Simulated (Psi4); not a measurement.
# wB97X-D/def2-QZVPPD (density fitting, core potential, sweep point 7) run of SnO (tin(ii) oxide)

What is the energy change on altering one bond length of SnO (tin(ii) oxide) at wB97X-D/def2-QZVPPD (density fitting, core potential, sweep point 7)? 

Program for the calculation: Psi4 1.11.

### 1 Starting point

SnO has 2 atoms, charge 0, and is taken as a singlet. SMILES: `[O]=[Sn]`. Geometry: relaxed at PBE0-D4/def2-TZVP.

Bond lengths: O1–Sn2 1.818 Å.

### 2 The energy at wB97X-D/def2-QZVPPD (density fitting, core potential, sweep point 7)

run.py reads:

```python
import psi4

psi4.set_memory('1600 MB')
psi4.set_num_threads(1)
psi4.core.set_output_file('output.dat', False)

m = psi4.geometry("""
0 1
O      0.000000     0.000000    -0.007080
Sn     0.000000     0.000000     1.810660
symmetry c1
""")

psi4.set_options({
    'reference': 'rks',
    'puream': True,
    'scf_type': 'df',
    'dft_radial_points': 99,
    'dft_spherical_points': 590,
})

e, wfn = psi4.energy("wb97x-d/def2-QZVPPD", molecule=m, return_wfn=True)
print('E =', round(e, 9))
```

On the command line:

```console
$ python run.py
```

output.dat:

```text
[...]
    !!!  WARNING: ECP capability is in beta. Please check occupations closely.  !!!
[...]
  Running in c1 symmetry.
[...]
  Nuclear repulsion =   51.236804536358335
[...]
  Multiplicity = 1
[...]
  Nalpha       = 15
  Nbeta        = 15
[...]
    Number of basis functions: 154
[...]
   @DF-RKS iter   1:  -289.10465513981381   -1.25408e+00   7.14268e-03 DIIS/ADIIS
[...]
   @DF-RKS iter  10:  -289.59471727363240   -3.55273e-08   5.50347e-07 DIIS
[...]
    Orbital Energies [Eh]
    ---------------------
    Doubly Occupied:
       1A    -19.212177     2A     -5.221801     3A     -3.562005
       4A     -3.562005     5A     -3.548967     6A     -1.146495
       7A     -1.133248     8A     -1.133248     9A     -1.122667
      10A     -1.122667    11A     -0.948417    12A     -0.513579
      13A     -0.361471    14A     -0.361471    15A     -0.350406
[...]
  @DF-RKS Final Energy:  -289.59471727363240
   => Energetics <=
    Nuclear Repulsion Energy =             51.2368045363583349
    One-Electron Energy =                -582.7202896322296510
    Two-Electron Energy =                 260.3884856162563324
    DFT Exchange-Correlation Energy =     -18.4997003009117797
    Empirical Dispersion Energy =          -0.0000174931056610
    VV10 Nonlocal Energy =                  0.0000000000000000
    Total Energy =                       -289.5947172736323978
[...]
 Multipole Moments:
 ------------------------------------------------------------------------------------
     Multipole            Electronic (a.u.)      Nuclear  (a.u.)        Total (a.u.)
 ------------------------------------------------------------------------------------
 L = 1.  Multiply by 2.5417464519 to convert [e a0] to [Debye]
 Dipole X            :          0.0000014            0.0000000            0.0000014
 Dipole Y            :          0.0000041            0.0000000            0.0000041
 Dipole Z            :         17.1066763          -15.3512859            1.7553904
 Magnitude           :                                                    1.7553904
[...]
```

The script printed:

```text
E = -289.594717274
```

Run time: 12 s. Hardware: 1 thread of Intel Xeon at 2.70GHz, shared host; peak memory 0.82 GiB.

### 3 The distorted shape, same level

osn.py reads:

```python
import psi4

psi4.set_memory('1600 MB')
psi4.set_num_threads(1)
psi4.set_output_file('psi4.out', False)

geom = psi4.geometry("""
0 1
O      0.000000     0.000000    -1.461240
Sn     0.000000     0.000000     1.810660
symmetry c1
""")

options = {'basis': 'def2-QZVPPD', 'puream': True, 'scf_type': 'df', 'dft_radial_points': 99, 'dft_spherical_points': 590}
psi4.set_options(options)

energy_value, wavefunction = psi4.energy("WB97X-D", molecule=geom, return_wfn=True)
print('E =', round(energy_value, 9))
```

On the command line:

```console
$ python osn.py
```

psi4.out:

```text
[...]
    !!!  WARNING: ECP capability is in beta. Please check occupations closely.  !!!
[...]
  Running in c1 symmetry.
[...]
  Nuclear repulsion =   28.465169802842382
[...]
  Multiplicity = 1
[...]
  Nalpha       = 15
  Nbeta        = 15
[...]
    Number of basis functions: 154
[...]
   @DF-RKS iter   1:  -288.53096519510729   -9.57207e-01   7.58867e-03 DIIS/ADIIS
[...]
   @DF-RKS iter  22:  -289.33519549493008   -8.71220e-08   9.07156e-07 DIIS
[...]
    Orbital Energies [Eh]
    ---------------------
    Doubly Occupied:
       1A    -19.207330     2A     -5.297415     3A     -3.637927
       4A     -3.637926     5A     -3.621449     6A     -1.208537
       7A     -1.208537     8A     -1.193610     9A     -1.193609
      10A     -1.188687    11A     -0.879870    12A     -0.565696
      13A     -0.290478    14A     -0.290473    15A     -0.270133
[...]
  @DF-RKS Final Energy:  -289.33519549493008
   => Energetics <=
    Nuclear Repulsion Energy =             28.4651698028423823
    One-Electron Energy =                -535.9750170414616832
    Two-Electron Energy =                 236.5130785793895996
    DFT Exchange-Correlation Energy =     -18.3380761236308167
    Empirical Dispersion Energy =          -0.0003507120695590
    VV10 Nonlocal Energy =                  0.0000000000000000
    Total Energy =                       -289.3351954949300762
[...]
 Multipole Moments:
 ------------------------------------------------------------------------------------
     Multipole            Electronic (a.u.)      Nuclear  (a.u.)        Total (a.u.)
 ------------------------------------------------------------------------------------
 L = 1.  Multiply by 2.5417464519 to convert [e a0] to [Debye]
 Dipole X            :          0.0000083            0.0000000            0.0000083
 Dipole Y            :         -0.0000090            0.0000000           -0.0000090
 Dipole Z            :         30.9260509          -27.6320444            3.2940065
 Magnitude           :                                                    3.2940065
[...]
```

The script printed:

```text
E = -289.335195495
```

Run time: 17 s. Hardware: 1 thread of Intel Xeon at 2.70GHz, shared host; peak memory 0.77 GiB.

### 4 Results

At wB97X-D/def2-QZVPPD (density fitting, core potential, sweep point 7):

| quantity | value |
| --- | --- |
| first shape: total energy | -289.59472 Eh |
| first shape: dipole moment | 4.46 D |
| first shape: HOMO energy | -9.54 eV |
| first shape: LUMO energy | -0.77 eV |
| first shape: HOMO–LUMO gap | 8.77 eV |
| first shape: dispersion energy | -0.05 kJ/mol |
| distorted shape: total energy | -289.33520 Eh |
| distorted shape: dipole moment | 8.37 D |
| distorted shape: HOMO energy | -7.35 eV |
| distorted shape: LUMO energy | -2.72 eV |
| distorted shape: HOMO–LUMO gap | 4.63 eV |
| distorted shape: dispersion energy | -0.92 kJ/mol |
| energy change with the O1–Sn2 bond stretched from 1.818 to 3.272 Å | 7.062 eV |

What this shows: With the O1–Sn2 bond stretched from 1.818 to 3.272 Å the energy rises by 7.06 eV (163 kcal/mol). The first shape isn't relaxed at this level, so the change isn't measured from a minimum. A restricted reference can't describe the breaking bond well at this length.
